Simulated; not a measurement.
# TaP3: one candidate structure

Aim: relax TaP3 from this start, Cu3Au (L1_2) type (Pm-3m, No. 221), and see where it ends.

Computed with an electronic-structure code (DFT PBE, scalar-relativistic, plane waves, PAW, unless a step's input says otherwise).

## (1) The starting structure

The structure is cubic, space group Pm-3m (No. 221). Conventional cell: a = 4.058 Å, b = 4.058 Å, c = 4.058 Å, α = 90.00°, β = 90.00°, γ = 90.00°. Around Ta (site symmetry m-3m) lie 12 P at 2.87 Å. Around P (site symmetry 4/mmm) lie 4 Ta at 2.87 Å and 8 P at 2.87 Å.

Coordinates:

```
Ta P
1.0
     4.05799    0.00000    0.00000
     0.00000    4.05799    0.00000
     0.00000    0.00000    4.05799
Ta P
1 3
Direct
  0.00000 0.00000 0.00000
  0.00000 0.50000 0.50000
  0.50000 0.00000 0.50000
  0.50000 0.50000 0.00000
```

## (2) Probe: one point at the start

File input.yaml:

```yaml
crystal:
  lattice:
    - [4.0579911093, 0.0, 0.0]
    - [0.0, 4.0579911093, 0.0]
    - [0.0, 0.0, 4.0579911093]
  atoms:
    - { symbol: Ta, position: [0.0, 0.0, 0.0] }
    - { symbol: P, position: [0.0, 0.5, 0.5] }
    - { symbol: P, position: [0.5, 0.0, 0.5] }
    - { symbol: P, position: [0.5, 0.5, 0.0] }
basis:
  ecutwfc: 420
kpoints:
  mp_grid: { grid: [4, 4, 4] }
hamiltonian:
  xc: pbe
scf:
  occupations: { method: gaussian, width: 0.1 }
  lower_state_search: "off"
output:
  forces: true
  stress: true
  eigenvalues: true
```

Run with:

```sh
dft run input.yaml --threads 1 --pin off --max-ram 2560MiB --backend cpu --events-out ev --progress --plain --runs-dir out
```

Output, cut to the lines that bear on the results:

```text
[...]
SCF converged after 6 iterations
Free energy (F): -12197.290968 eV
[...]
E sigma→0 (E₀):  -12197.283031 eV
Entropy (-TS):   -0.015874 eV (-3.969 meV/atom)
Fermi energy:    12.537076 eV
[...]
--- Forces (eV/Å), atoms counted from 1 ---
  atom   1  Ta    -0.00000000     0.00000000     0.00000000
  atom   2  P      0.00000000     0.00000000    -0.00000000
  atom   3  P      0.00000000    -0.00000000     0.00000000
  atom   4  P      0.00000000     0.00000000     0.00000000
[...]
--- Stress (GPa, compression-positive) ---
      -11.673722       0.000000       0.000000
        0.000000     -11.673722       0.000000
        0.000000       0.000000     -11.673722
  P = ⅓ Tr σ = -11.6737 GPa (-116.737 kbar)
--- Band table (eV; the first three rows and the last of 10) ---
  k-point 0: bands = ["-56.5715", "-22.9981", "-22.9981", "-22.9981", "-2.0977", "3.9293", "3.9293", "7.2967", "7.2967", "7.2967", "11.8605", "11.8605", "11.8605", "12.2035", "12.4676", "12.4676", "12.4676", "12.5380", "12.5380", "15.5483", "15.5483", "15.5483"]
[...]
```

Run time: 1.5 s. Hardware: 1 thread of Arm Neoverse V1, shared host; peak memory 0.28 GiB.

The probe gives pressure -11.7 GPa, largest force 0.00 eV/Å, gap on this mesh none (metal). Stress or forces are large, so a loose relaxation on a coarse mesh comes first.

## (3) Rough relaxation on the coarse mesh

input.yaml: that of step 2 with these lines changed.

```diff
@@ -23 +23,6 @@
   eigenvalues: true
+relax:
+  adjacent_minimum: "off"
+  f_tol: 0.04
+  max_steps: 70
+  cell: { stress_tol: 0.4 }
```

Run with:

```sh
dft run input.yaml --threads 1 --pin off --max-ram 2560MiB --backend cpu --events-out ev --progress --plain --runs-dir out
```

Output:

```text
Warning: RAYON_NUM_THREADS=1 ignored (pool sized by the plan → 1); use --threads N
Engine: dft, aarch64-unknown-linux-gnu
Pseudopotentials: kind: paw
Pseudopotential: Ta, paw, valence charge 13, recommended cutoff 420 eV (normal), Ta.paw
Pseudopotential: P, paw, valence charge 5, recommended cutoff 420 eV (normal), P.paw
Functional definition: PBE
  parameter kappa = 0.804
  parameter beta = 0.06672455060314922
  exchange = pbe_x(kappa = kappa, mu = beta*pi^2/3)
  correlation = pbe_c(beta = beta)
Crystal: 4 atoms, lattice volume = 66.824 Å³
Basis set: ecut = 420 eV, 1309 PW (Γ), exchange–correlation on 60×60×60 points (8 copies of the dense FFT grid, shifted against one another)
Bands: 18, of which v1, the nominal top of the filled ones, is band 14 counted from 1 (13 counted from 0)
Symmetry: 48 space group operations
Space group: Pm-3m (ITA 221), of the structure as read, at distance tolerance 4.1e-5 Å
k-points: 10 of 64
Non-local potential: Ta, projectors of the file, l = 0: 3, l = 1: 2, l = 2: 2, l = 3: 1
Non-local potential: P, projectors of the file, l = 0: 2, l = 1: 2, l = 2: 2
PAW form: soft (Blöchl's): semilocal exchange-correlation on the pseudo side does not see the compensation charge
PAW one-centre angular grid: Ta, 590 points (default); XC on 64 Gauss nodes
PAW one-centre angular grid: P, 110 points (default); XC on 64 Gauss nodes
Initial density: superposition of atomic densities (neutral atoms: chi_scale 0, normalization atom), corrected by the library's trained network
Initial wavefunctions: pseudopotential atomic-orbital guess
Functional: x = pbe(κ = 0.804, μ = 0.2195149727645171), c = pbe(β = 0.06672455060314922)
SCF iter   1: F=—  HF=-12197.294418 eV  |F-HF|=—  |Δ(HF+E_count)|=         —  Δρ=5.22e-3  dr2=4.07e-2  ethr=1.77e-3  ⟨swp⟩=6.5  Hψ=2116  notcnv=0
automatic band count: the SCF goes on with 22 bands, as 18 were too few: the levels above may hold too much charge
preconditioner: auto → Kerker (q_TF=auto, 2.360 Å⁻¹)  [metal: Δε(μ)=0.009 eV  Ē_g=8.046 eV  σ=0.100 eV  W_gap=0.05  n_scr=18 (ndim 8)  ℏωp=20.3 eV  f_vac=0.000  D(μ)=3.78/eV (n_scr^D=32)]
SCF iter   2: F=—  HF=-12197.292429 eV  |F-HF|=—  |Δ(HF+E_count)|=   1.99e-3  Δρ=3.24e-3  dr2=1.58e-2  ethr=1.45e-4  ⟨swp⟩=1.0  Hψ=300  notcnv=0
SCF iter   3: F=—  HF=-12197.290990 eV  |F-HF|=—  |Δ(HF+E_count)|=   1.44e-3  Δρ=3.36e-4  dr2=1.06e-4  ethr=5.64e-5  ⟨swp⟩=1.7  Hψ=227  notcnv=0
SCF iter   4: F=—  HF=-12197.290963 eV  |F-HF|=—  |Δ(HF+E_count)|=   2.73e-5  Δρ=6.71e-5  dr2=3.40e-6  ethr=3.78e-7  ⟨swp⟩=2.3  Hψ=288  notcnv=0
SCF iter   5: F=—  HF=-12197.290968 eV  |F-HF|=—  |Δ(HF+E_count)|=   5.20e-6  Δρ=2.06e-5  dr2=4.01e-7  ethr=1.21e-8  ⟨swp⟩=2.6  Hψ=342  notcnv=0
SCF iter   6: F=-12197.290968 eV  HF=-12197.290968 eV  |F-HF|=1.27e-9  |Δ(HF+E_count)|=   4.99e-8  Δρ=4.58e-6  dr2=1.40e-8  ethr=3.57e-10  ⟨swp⟩=7.9  Hψ=941  notcnv=0
SCF 1 converged in 6 iterations: F = -12197.290968 eV  dr2 = 1.40e-8
relax step   1: F+E_penalty+E_count = -12197.29096825 eV  Δ(F+E_penalty+E_count) = +0.000e0 eV  max|allowed force component| = 2.802e-30 eV/Å  Δτ_max = 0.0000 Å  P = -11.674 GPa  Ω = 66.824 Å³  (6 SCF iters, dr2 threshold 1.00e-7 eV, accepted)
Crystal: 4 atoms, lattice volume = 57.520 Å³
Basis set: ecut = 420 eV, 1141 PW (Γ), exchange–correlation on 60×60×60 points (8 copies of the dense FFT grid, shifted against one another)
Bands: 22, of which v1, the nominal top of the filled ones, is band 14 counted from 1 (13 counted from 0)
Initial density: handed on by an earlier stage of this run
Initial wavefunctions: those handed on with the density
iter 1 solved again at ethr=6.18e-4 eV; its pass at ethr=3.10e-3 eV (dr2=1.73e-1 eV) is discarded
SCF iter   1: F=—  HF=-12197.558509 eV  |F-HF|=—  |Δ(HF+E_count)|=         —  Δρ=1.04e-2  dr2=1.69e-1  ethr=6.18e-4  ⟨swp⟩=1.0  Hψ=1280  notcnv=0
preconditioner: auto → Kerker (q_TF=auto, 2.420 Å⁻¹)  [metal: Δε(μ)=0.065 eV  Ē_g=9.042 eV  σ=0.100 eV  W_gap=0.34  n_scr=18 (ndim 8)  ℏωp=21.9 eV  f_vac=0.000  D(μ)=2.45/eV (n_scr^D=18)]
SCF iter   2: F=—  HF=-12197.538585 eV  |F-HF|=—  |Δ(HF+E_count)|=   1.99e-2  Δρ=6.34e-3  dr2=6.45e-2  ethr=6.03e-4  ⟨swp⟩=1.0  Hψ=220  notcnv=0
SCF iter   3: F=—  HF=-12197.524531 eV  |F-HF|=—  |Δ(HF+E_count)|=   1.41e-2  Δρ=7.53e-4  dr2=5.65e-4  ethr=2.30e-4  ⟨swp⟩=1.6  Hψ=248  notcnv=0
SCF iter   4: F=—  HF=-12197.524387 eV  |F-HF|=—  |Δ(HF+E_count)|=   1.44e-4  Δρ=2.27e-4  dr2=2.69e-5  ethr=2.02e-6  ⟨swp⟩=2.0  Hψ=335  notcnv=0
SCF iter   5: F=—  HF=-12197.524394 eV  |F-HF|=—  |Δ(HF+E_count)|=   7.63e-6  Δρ=2.99e-5  dr2=4.28e-7  ethr=9.61e-8  ⟨swp⟩=2.2  Hψ=299  notcnv=0
SCF iter   6: F=-12197.524395 eV  HF=-12197.524395 eV  |F-HF|=4.69e-9  |Δ(HF+E_count)|=   1.12e-7  Δρ=5.39e-6  dr2=1.11e-8  ethr=1.43e-9  ⟨swp⟩=6.1  Hψ=917  notcnv=0
SCF 2 converged in 6 iterations: F = -12197.524395 eV  dr2 = 1.11e-8
relax step   2: F+E_penalty+E_count = -12197.52439452 eV  Δ(F+E_penalty+E_count) = -2.334e-1 eV  max|allowed force component| = 1.491e-30 eV/Å  Δτ_max = 0.0000 Å  P = +6.137 GPa  Ω = 57.520 Å³  energy of the carried Pulay correction = +1.931e-3 eV  (6 SCF iters, dr2 threshold 4.00e-7 eV, accepted)
Crystal: 4 atoms, lattice volume = 60.418 Å³
Basis set: ecut = 420 eV, 1189 PW (Γ), exchange–correlation on 60×60×60 points (8 copies of the dense FFT grid, shifted against one another)
iter 1 solved again at ethr=8.81e-5 eV; its pass at ethr=3.10e-3 eV (dr2=2.47e-2 eV) is discarded
SCF iter   1: F=—  HF=-12197.572023 eV  |F-HF|=—  |Δ(HF+E_count)|=         —  Δρ=3.71e-3  dr2=2.35e-2  ethr=8.81e-5  ⟨swp⟩=1.1  Hψ=1261  notcnv=0
preconditioner: auto → Resta (q_TF=auto, 2.400 Å⁻¹)  ε∞=6.9  [insulator: Δε(μ)=0.125 eV  Ē_g=8.790 eV  σ=0.100 eV  W_gap=0.51  n_scr=18 (ndim 8)  ℏωp=21.4 eV  f_vac=0.000  D(μ)=2.17/eV (n_scr^D=18)  ε∞_Penn≈6.9]
SCF iter   2: F=—  HF=-12197.568678 eV  |F-HF|=—  |Δ(HF+E_count)|=   3.34e-3  Δρ=2.07e-3  dr2=7.35e-3  ethr=8.39e-5  ⟨swp⟩=1.0  Hψ=220  notcnv=0
preconditioner: auto → Kerker (q_TF=auto, 2.400 Å⁻¹)  [metal: Δε(μ)=0.101 eV  Ē_g=8.779 eV  σ=0.100 eV  W_gap=0.46  n_scr=18 (ndim 8)  ℏωp=21.4 eV  f_vac=0.000  D(μ)=2.30/eV (n_scr^D=18)]
SCF iter   3: F=—  HF=-12197.567037 eV  |F-HF|=—  |Δ(HF+E_count)|=   1.64e-3  Δρ=2.29e-4  dr2=3.75e-5  ethr=2.62e-5  ⟨swp⟩=1.9  Hψ=270  notcnv=0
SCF iter   4: F=—  HF=-12197.567043 eV  |F-HF|=—  |Δ(HF+E_count)|=   5.99e-6  Δρ=5.21e-5  dr2=2.00e-6  ethr=1.34e-7  ⟨swp⟩=2.0  Hψ=300  notcnv=0
iter 5 did not close the SCF: its close was put off for the readings that it lacked (scf_convergence_deferred on its scf_iter line)
SCF iter   5: F=-12197.567043 eV  HF=-12197.567043 eV  |F-HF|=2.24e-8  |Δ(HF+E_count)|=   2.09e-7  Δρ=1.37e-5  dr2=1.09e-7  ethr=7.13e-9  ⟨swp⟩=2.3  Hψ=318  notcnv=0
SCF iter   6: F=-12197.567043 eV  HF=-12197.567043 eV  |F-HF|=1.14e-9  |Δ(HF+E_count)|=   6.62e-9  Δρ=2.14e-6  dr2=3.05e-9  ethr=3.90e-10  ⟨swp⟩=2.1  Hψ=715  notcnv=0
SCF 3 converged in 6 iterations: F = -12197.567043 eV  dr2 = 3.05e-9
relax step   3: F+E_penalty+E_count = -12197.56704305 eV  Δ(F+E_penalty+E_count) = -4.265e-2 eV  max|allowed force component| = 3.188e-30 eV/Å  Δτ_max = 0.0000 Å  P = -1.052 GPa  Ω = 60.418 Å³  energy of the carried Pulay correction = +1.299e-3 eV  (6 SCF iters, dr2 threshold 4.00e-7 eV, accepted)
Crystal: 4 atoms, lattice volume = 59.960 Å³
iter 1 solved again at ethr=1.87e-6 eV; its pass at ethr=3.10e-3 eV (dr2=5.24e-4 eV) is discarded
SCF iter   1: F=—  HF=-12197.568800 eV  |F-HF|=—  |Δ(HF+E_count)|=         —  Δρ=5.62e-4  dr2=5.30e-4  ethr=1.87e-6  ⟨swp⟩=2.0  Hψ=1142  notcnv=0
preconditioner: auto → Kerker (q_TF=auto, 2.403 Å⁻¹)  [metal: Δε(μ)=0.065 eV  Ē_g=8.818 eV  σ=0.100 eV  W_gap=0.33  n_scr=18 (ndim 8)  ℏωp=21.4 eV  f_vac=0.000  D(μ)=2.49/eV (n_scr^D=18)]
SCF iter   2: F=—  HF=-12197.568737 eV  |F-HF|=—  |Δ(HF+E_count)|=   6.28e-5  Δρ=3.44e-4  dr2=2.05e-4  ethr=1.87e-6  ⟨swp⟩=1.0  Hψ=220  notcnv=0
SCF iter   3: F=—  HF=-12197.568701 eV  |F-HF|=—  |Δ(HF+E_count)|=   3.64e-5  Δρ=4.03e-5  dr2=1.69e-6  ethr=7.32e-7  ⟨swp⟩=1.5  Hψ=237  notcnv=0
iter 4 did not close the SCF: its close was put off for the readings that it lacked (scf_convergence_deferred on its scf_iter line)
SCF iter   4: F=-12197.568700 eV  HF=-12197.568700 eV  |F-HF|=1.67e-8  |Δ(HF+E_count)|=   8.07e-7  Δρ=1.20e-5  dr2=8.87e-8  ethr=6.05e-9  ⟨swp⟩=2.0  Hψ=309  notcnv=0
iter 5 did not close the SCF: its close was put off for the readings that it lacked (scf_convergence_deferred on its scf_iter line)
SCF iter   5: F=-12197.568700 eV  HF=-12197.568700 eV  |F-HF|=1.64e-9  |Δ(HF+E_count)|=   8.73e-9  Δρ=2.25e-6  dr2=3.62e-9  ethr=3.17e-10  ⟨swp⟩=2.2  Hψ=307  notcnv=0
SCF iter   6: F=-12197.568700 eV  HF=-12197.568700 eV  |F-HF|=5.46e-12  |Δ(HF+E_count)|=  1.73e-10  Δρ=4.00e-7  dr2=7.55e-11  ethr=1.29e-11  ⟨swp⟩=1.0  Hψ=608  notcnv=0
SCF 4 converged in 6 iterations: F = -12197.568700 eV  dr2 = 7.55e-11
relax step   4: F+E_penalty+E_count = -12197.56870024 eV  Δ(F+E_penalty+E_count) = -1.657e-3 eV  max|allowed force component| = 4.520e-31 eV/Å  Δτ_max = 0.0000 Å  P = -0.032 GPa  Ω = 59.960 Å³  energy of the carried Pulay correction = +1.397e-3 eV  (6 SCF iters, dr2 threshold 4.00e-7 eV, accepted)
Basis set: ecut = 420 eV, 1189 PW (Γ), exchange–correlation on 54×54×54 points (8 copies of the dense FFT grid, shifted against one another)
Initial wavefunctions: pseudopotential atomic-orbital guess (no wavefunctions were taken with the density)
iter 1 solved again at ethr=1.77e-8 eV; its pass at ethr=3.10e-3 eV (dr2=4.96e-6 eV) is discarded
SCF iter   1: F=—  HF=-12197.567861 eV  |F-HF|=—  |Δ(HF+E_count)|=         —  Δρ=8.65e-5  dr2=4.75e-7  ethr=1.77e-8  ⟨swp⟩=3.2  Hψ=1734  notcnv=0
preconditioner: auto → Kerker (q_TF=auto, 2.403 Å⁻¹)  [metal: Δε(μ)=0.072 eV  Ē_g=8.821 eV  σ=0.100 eV  W_gap=0.36  n_scr=18 (ndim 8)  ℏωp=21.4 eV  f_vac=0.000  D(μ)=2.45/eV (n_scr^D=18)]
SCF iter   2: F=—  HF=-12197.567883 eV  |F-HF|=—  |Δ(HF+E_count)|=   2.22e-5  Δρ=4.54e-5  dr2=1.29e-7  ethr=1.70e-9  ⟨swp⟩=1.9  Hψ=343  notcnv=0
iter 3 did not close the SCF: its close was put off for the readings that it lacked (scf_convergence_deferred on its scf_iter line)
SCF iter   3: F=-12197.567883 eV  HF=-12197.567883 eV  |F-HF|=1.82e-11  |Δ(HF+E_count)|=   3.94e-7  Δρ=1.55e-6  dr2=7.48e-10  ethr=4.62e-10  ⟨swp⟩=2.1  Hψ=359  notcnv=0
iter 4 did not close the SCF: its close was put off for the readings that it lacked (scf_convergence_deferred on its scf_iter line)
SCF iter   4: F=-12197.567883 eV  HF=-12197.567883 eV  |F-HF|=2.18e-11  |Δ(HF+E_count)|=  3.38e-10  Δρ=2.22e-7  dr2=3.25e-11  ethr=2.67e-12  ⟨swp⟩=2.3  Hψ=331  notcnv=0
iter 5 did not close the SCF: its close was put off for the readings that it lacked (scf_convergence_deferred on its scf_iter line)
SCF iter   5: F=-12197.567883 eV  HF=-12197.567883 eV  |F-HF|=1.82e-12  |Δ(HF+E_count)|=  5.46e-12  Δρ=3.41e-8  dr2=4.10e-13  ethr=1.00e-12  ⟨swp⟩=1.0  Hψ=220  notcnv=0
iter 6 did not close the SCF: its close was put off for the readings that it lacked (scf_convergence_deferred on its scf_iter line)
SCF iter   6: F=-12197.567883 eV  HF=-12197.567883 eV  |F-HF|=0.00e0  |Δ(HF+E_count)|=  5.46e-12  Δρ=4.07e-9  dr2=8.67e-15  ethr=1.00e-12  ⟨swp⟩=1.0  Hψ=220  notcnv=0
SCF iter   7: F=-12197.567883 eV  HF=-12197.567883 eV  |F-HF|=1.27e-11  |Δ(HF+E_count)|=  5.46e-12  Δρ=1.01e-9  dr2=7.79e-16  ethr=1.00e-12  ⟨swp⟩=1.1  Hψ=490  notcnv=0
SCF 5 converged in 7 iterations: F = -12197.567883 eV  dr2 = 7.79e-16
relax step   5: F+E_penalty+E_count = -12197.56788338 eV  Δ(F+E_penalty+E_count) = +8.169e-4 eV  max|allowed force component| = 1.214e-30 eV/Å  Δτ_max = 0.0000 Å  P = -0.056 GPa  Ω = 59.960 Å³  stress off target by 5.60e-2 GPa  SCF on the basis re-selected at this cell (its energy is not comparable with the rows above)  (7 SCF iters)
basis re-selected at this cell: Δ(F+E_penalty+E_count) = +8.169e-4 eV, ΔP = -0.024 GPa vs the last step (what re-selecting the basis moved, of the pressure what is left beyond the Pulay correction that the steps carried, after the strain that the cell walked since its last selection, with what the two solves' SCF thresholds leave and, on support functions, any second-order correction that the steps lacked; it is no measure of the basis error at this ecutwfc). The dense FFT grid was sized anew with the basis: this SCF ran on 27×27×27 points, the steps before it on 30×30×30, so part of this shift can come from that change (see relax.cell in the input reference). This SCF's stress stands 5.60e-2 GPa from its target on what of the cell is left free (relax.cell.stress_tol is 4.00e-1 GPa) and its largest allowed force component is 1.21e-30 eV/Å (relax.f_tol is 4.00e-2 eV/Å): within both
SCF converged after 7 iterations
Free energy (F): -12197.567883 eV
Harris-Foulkes:  -12197.567883 eV  (|F-HF|=1.27e-11)
Internal energy: -12197.555615 eV  (E = F + TS)
E sigma→0 (E₀):  -12197.561749 eV
Entropy (-TS):   -0.012268 eV (-3.067 meV/atom)
Fermi energy:    14.396325 eV
--- Per-component energies (eV) ---
  E_band       = -66.124402
  E_kinetic    = 577.876470
  E_local      = -824.816715  (includes V_loc(G=0)·N_el)
  E_nonlocal   = 115.088923
  E_hartree    = 294.249970
  E_xc         = -403.961798
  E_vxc        = -388.128004  (∫ρ·V_xc dr)
  E_paw        = -10103.859557  (= ΣΔE_a)
  E_vpaw       = -134.645177  (= ΣTr[D̂ρ^β])
  E_aug_tail   = 0.000161  (compensation charges beyond the density's cutoff)
  E_ewald      = -1852.133068
  E_smearing   = -0.012268  (= −TS)
  E_closure    = 0.000000  (closes the sum)
  Σ components = -12197.567883   (vs F -12197.567883, Δ=0.00e0)
--- Forces (eV/Å), atoms counted from 1 ---
  atom   1  Ta    -0.00000000     0.00000000     0.00000000
  atom   2  P      0.00000000    -0.00000000    -0.00000000
  atom   3  P     -0.00000000    -0.00000000    -0.00000000
  atom   4  P      0.00000000    -0.00000000    -0.00000000
  max |Σ_I F_I| component: 1.72e-30 eV/Å
--- Stress (GPa, compression-positive) ---
       -0.056012      -0.000000      -0.000000
       -0.000000      -0.056012       0.000000
       -0.000000       0.000000      -0.056012
  P = ⅓ Tr σ = -0.0560 GPa (-0.560 kbar)
--- Band table (eV; the first three rows and the last of 10) ---
  k-point 0: bands = ["-54.4548", "-20.9444", "-20.9444", "-20.9444", "-1.2263", "5.6050", "5.6050", "8.6022", "8.6022", "8.6022", "13.4934", "13.4934", "13.4934", "13.8422", "14.3329", "14.3329", "14.3329", "14.6281", "14.6281", "17.8926", "17.8926", "17.8926"]
  k-point 1: bands = ["-54.4545", "-20.9652", "-20.9425", "-20.9425", "-0.6260", "3.7498", "6.0568", "8.6305", "8.6305", "9.9460", "11.1410", "12.1015", "12.1015", "13.6912", "14.8232", "15.6664", "16.2439", "16.2439", "16.6188", "17.1948", "17.1948", "18.0914"]
  k-point 2: bands = ["-54.4542", "-20.9860", "-20.9406", "-20.9406", "0.7059", "1.6310", "6.7942", "8.6245", "8.6245", "9.3986", "11.6918", "11.6918", "12.2208", "12.8902", "13.9167", "15.3141", "15.3141", "15.5053", "19.8621", "19.9272", "19.9272", "20.3065"]
  k-point 9: bands = ["-54.4531", "-20.9745", "-20.9745", "-20.9745", "3.2053", "3.2053", "3.2053", "6.2056", "7.9185", "7.9185", "7.9185", "12.9105", "15.3456", "15.3456", "16.4879", "16.4879", "16.4879", "18.4020", "18.4020", "18.4020", "18.7814", "18.7814"]
--- Relaxed structure (4 steps of the walk, 4 accepted, 1 SCFs on fresh bases) ---
  F+E_penalty+E_count = -12197.56788338 eV   max|allowed force component| = 1.214e-30 eV/Å   (the final SCF, on the basis selected at the relaxed cell)
  cell:  # Å, volume = 59.9596 Å³
    - [3.9139895365674864, 7.2222372914521344e-34, -2.279017100858229e-33]
    - [-5.617295671129438e-34, 3.9139895365674864, -2.5679065925163143e-34]
    - [-1.5086451231033345e-33, -2.5679065925163143e-34, 3.9139895365674864]
  atoms:
    - { symbol: Ta, position: [-9.887537805622104e-36, -5.932522683372443e-36, -3.9550151222472786e-36] }
    - { symbol: P, position: [1.7797568050113212e-35, 0.5, 0.5] }
    - { symbol: P, position: [0.5, -1.97750756112328e-36, 0.5] }
    - { symbol: P, position: [0.5, 0.5, -2.565854121688508e-49] }
```

Run time: 6.8 s. Hardware: 1 thread of Arm Neoverse V1, shared host; peak memory 0.31 GiB.

The steps of the relaxation:

| step | energy from step 1 (eV/cell) | largest force component (eV/Å) | pressure (GPa) | volume (Å³) |
| --- | --- | --- | --- | --- |
| 1 | 0.0000 | 0.0000 | -11.67 | 66.82 |
| 2 | -0.2334 | 0.0000 | 6.14 | 57.52 |
| 3 | -0.2761 | 0.0000 | -1.05 | 60.42 |
| 4 | -0.2777 | 0.0000 | -0.03 | 59.96 |
| 5 | -0.2769 | 0.0000 | -0.06 | 59.96 |

Step 1 is the start. Step 5 repeats the geometry before it on a plane-wave basis chosen anew for that cell, so its energy need not be comparable with the rows above.

|  | before | after | change |
| --- | --- | --- | --- |
| a (Å) | 4.058 | 3.914 | -3.5 % |
| b (Å) | 4.058 | 3.914 | -3.5 % |
| c (Å) | 4.058 | 3.914 | -3.5 % |
| volume (Å³/atom) | 16.71 | 14.99 | -10.3 % |
| shortest distance (Å) | 2.869 | 2.768 | -3.5 % |
| space group (0.01 Å) | Pm-3m | Pm-3m | same |

Forces and stress were held to the start's 48 operations: a distortion of lower symmetry was not tested.

(Continued in part 2 of 2.)
